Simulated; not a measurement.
# TeH₆N+: geometry optimisation

Aim: relax TeH₆N+ at this level.

Computed with an electronic-structure code. Level: RKS r2SCAN0-D4/def2-TZVPD.

## Step 1: The system as given

8 atoms, charge 1, spin multiplicity 1.

Atoms are counted from 1 here; the program's logs count them from 0.

Bond lengths: N1–H2 1.095 Å, N1–H3 1.032 Å, N1–H4 1.033 Å, N1–H5 1.033 Å, Te6–H7 1.681 Å, Te6–H8 1.681 Å. Angles: H2–N1–H3 109.7°, H2–N1–H4 109.7°, H2–N1–H5 109.7°, H3–N1–H4 109.2°, H3–N1–H5 109.2°, H4–N1–H5 109.2°, H7–Te6–H8 89.8°.

Coordinates:

```xyz
8

N    -0.17634    0.44787   -1.27475
H    -0.19954   -0.07713   -0.31453
H     0.54792    1.18326   -1.25128
H    -1.09564    0.88119   -1.45717
H     0.04087   -0.21975   -2.03188
Te   -0.24760   -1.24056    1.81790
H     1.43230   -1.20588    1.88233
H    -0.30196    0.23109    2.62938
```

## Step 2: Relaxation

input.yaml reads:

```yaml
crystal:
  periodic: [false, false, false]
  atoms:
    - { symbol: "N", position_ang: [-0.176343, 0.447869, -1.274752] }
    - { symbol: H, position_ang: [-0.199541, -0.077129, -0.314529] }
    - { symbol: H, position_ang: [0.547916, 1.183258, -1.251277] }
    - { symbol: H, position_ang: [-1.095638, 0.88119, -1.457173] }
    - { symbol: H, position_ang: [0.040866, -0.219749, -2.031883] }
    - { symbol: Te, position_ang: [-0.247603, -1.240557, 1.817903] }
    - { symbol: H, position_ang: [1.432302, -1.205876, 1.882331] }
    - { symbol: H, position_ang: [-0.301957, 0.231093, 2.62938] }
total_charge: 1
basis:
  gaussian: { orbitals: def2-TZVPD }
hamiltonian:
  xc: { name: r2SCAN0 }
  dispersion: d4
output:
  forces: true
relax:
  f_tol: 0.003
  max_steps: 120
```

Launch:

```sh
$ dft run input.yaml --threads 1 --pin off --max-ram 2560MiB --backend cpu --events-out ev --progress --plain --runs-dir out
```

Log (excerpt; [...] marks lines left out):

```text
Warning: RAYON_NUM_THREADS=1 ignored (pool sized by the plan → 1); use --threads N
[...]
Functional definition: r2SCAN0
[...]
962 factors; their error is unknown
[...]
mean field -8875.93184904 eV, -326.1844791295 hartree, gradient 3.9e-5 eV, S^2 0.000000; 0 other end points of the search recorded, 0 dependent functions left out
[...]
reference -8875.93185909 eV, -326.1844794989 hartree; 18, 18 occupied and 132, 132 virtual orbitals, 962 factors
relax step   1: F+E_penalty+E_count = -8875.95474316 eV  Δ(F+E_penalty+E_count) = +0.000e0 eV  max|allowed force component| = 6.985e-1 eV/Å  Δτ_max = 0.0000 Å  (27 SCF iters, accepted)
[...]
relax step   5: F+E_penalty+E_count = -8876.00653543 eV  Δ(F+E_penalty+E_count) = -2.134e-4 eV  max|allowed force component| = 4.939e-2 eV/Å  Δτ_max = 0.0163 Å  (31 SCF iters, accepted)
[...]
relax step   6: F+E_penalty+E_count = -8876.00663631 eV  Δ(F+E_penalty+E_count) = -1.009e-4 eV  max|allowed force component| = 8.568e-4 eV/Å  Δτ_max = 0.0069 Å  (31 SCF iters, accepted)
962 factors; their error is unknown
[...]
mean field -8875.98393663 eV, -326.1863933133 hartree, gradient 2.1e-5 eV, S^2 0.000000; 1 other end points of the search recorded, 0 dependent functions left out
[...]
reference -8875.98394670 eV, -326.1863936833 hartree; 18, 18 occupied and 132, 132 virtual orbitals, 962 factors
Total energy: -8876.00664638 eV, -326.1872278812 hartree
Atom 0 at    -0.179726     0.456827    -1.299554 Å, force     0.000567     0.000309     0.000660 eV/Å
Atom 1 at    -0.192177    -0.041574    -0.366534 Å, force     0.000432     0.000737    -0.000485 eV/Å
Atom 2 at     0.530680     1.183504    -1.287234 Å, force    -0.000393    -0.000485     0.000110 eV/Å
Atom 3 at    -1.088882     0.876550    -1.473394 Å, force    -0.000391    -0.000080    -0.000671 eV/Å
Atom 4 at     0.030881    -0.208776    -2.038191 Å, force    -0.000409    -0.000148    -0.000652 eV/Å
Atom 5 at    -0.226788    -1.234389     1.853710 Å, force     0.000555     0.000544     0.000143 eV/Å
Atom 6 at     1.420362    -1.226876     1.937184 Å, force     0.000330    -0.000857     0.000231 eV/Å
Atom 7 at    -0.294348     0.194833     2.674013 Å, force    -0.000690    -0.000020     0.000665 eV/Å
Dipole moment:     0.069164     1.119021    -1.997862 e Å
```

Run time: 97 s. Hardware: 1 thread of Arm Neoverse N1, shared host; peak memory 0.3 GiB.

Step by step:

```csv
step,energy from step 1 (eV),largest force component (eV/Å)
1,0.0000,0.6985
2,-0.0260,0.5494
3,-0.0341,0.3596
4,-0.0516,0.0181
5,-0.0518,0.0494
6,-0.0519,0.0009
```

Bond lengths before and after, largest changes first:

```csv
bond,before (Å),after (Å),change (Å)
N1–H2,1.095,1.058,-0.037
Te6–H7,1.681,1.649,-0.032
Te6–H8,1.681,1.649,-0.032
N1–H4,1.033,1.016,-0.016
N1–H5,1.033,1.016,-0.016
N1–H3,1.032,1.016,-0.016
```

## Step 3: What came out

```
             quantity      value
        energy gained  0.0519 eV
root mean square move    0.044 Å
```

**Reading.** Bond lengths: N1–H2 1.058 Å, N1–H3 1.016 Å, N1–H4 1.016 Å, N1–H5 1.016 Å, Te6–H7 1.649 Å, Te6–H8 1.649 Å. Angles: H2–N1–H3 109.5°, H2–N1–H4 109.6°, H2–N1–H5 109.6°, H3–N1–H4 109.4°, H3–N1–H5 109.4°, H4–N1–H5 109.4°, H7–Te6–H8 90.7°. No frequencies were computed here.
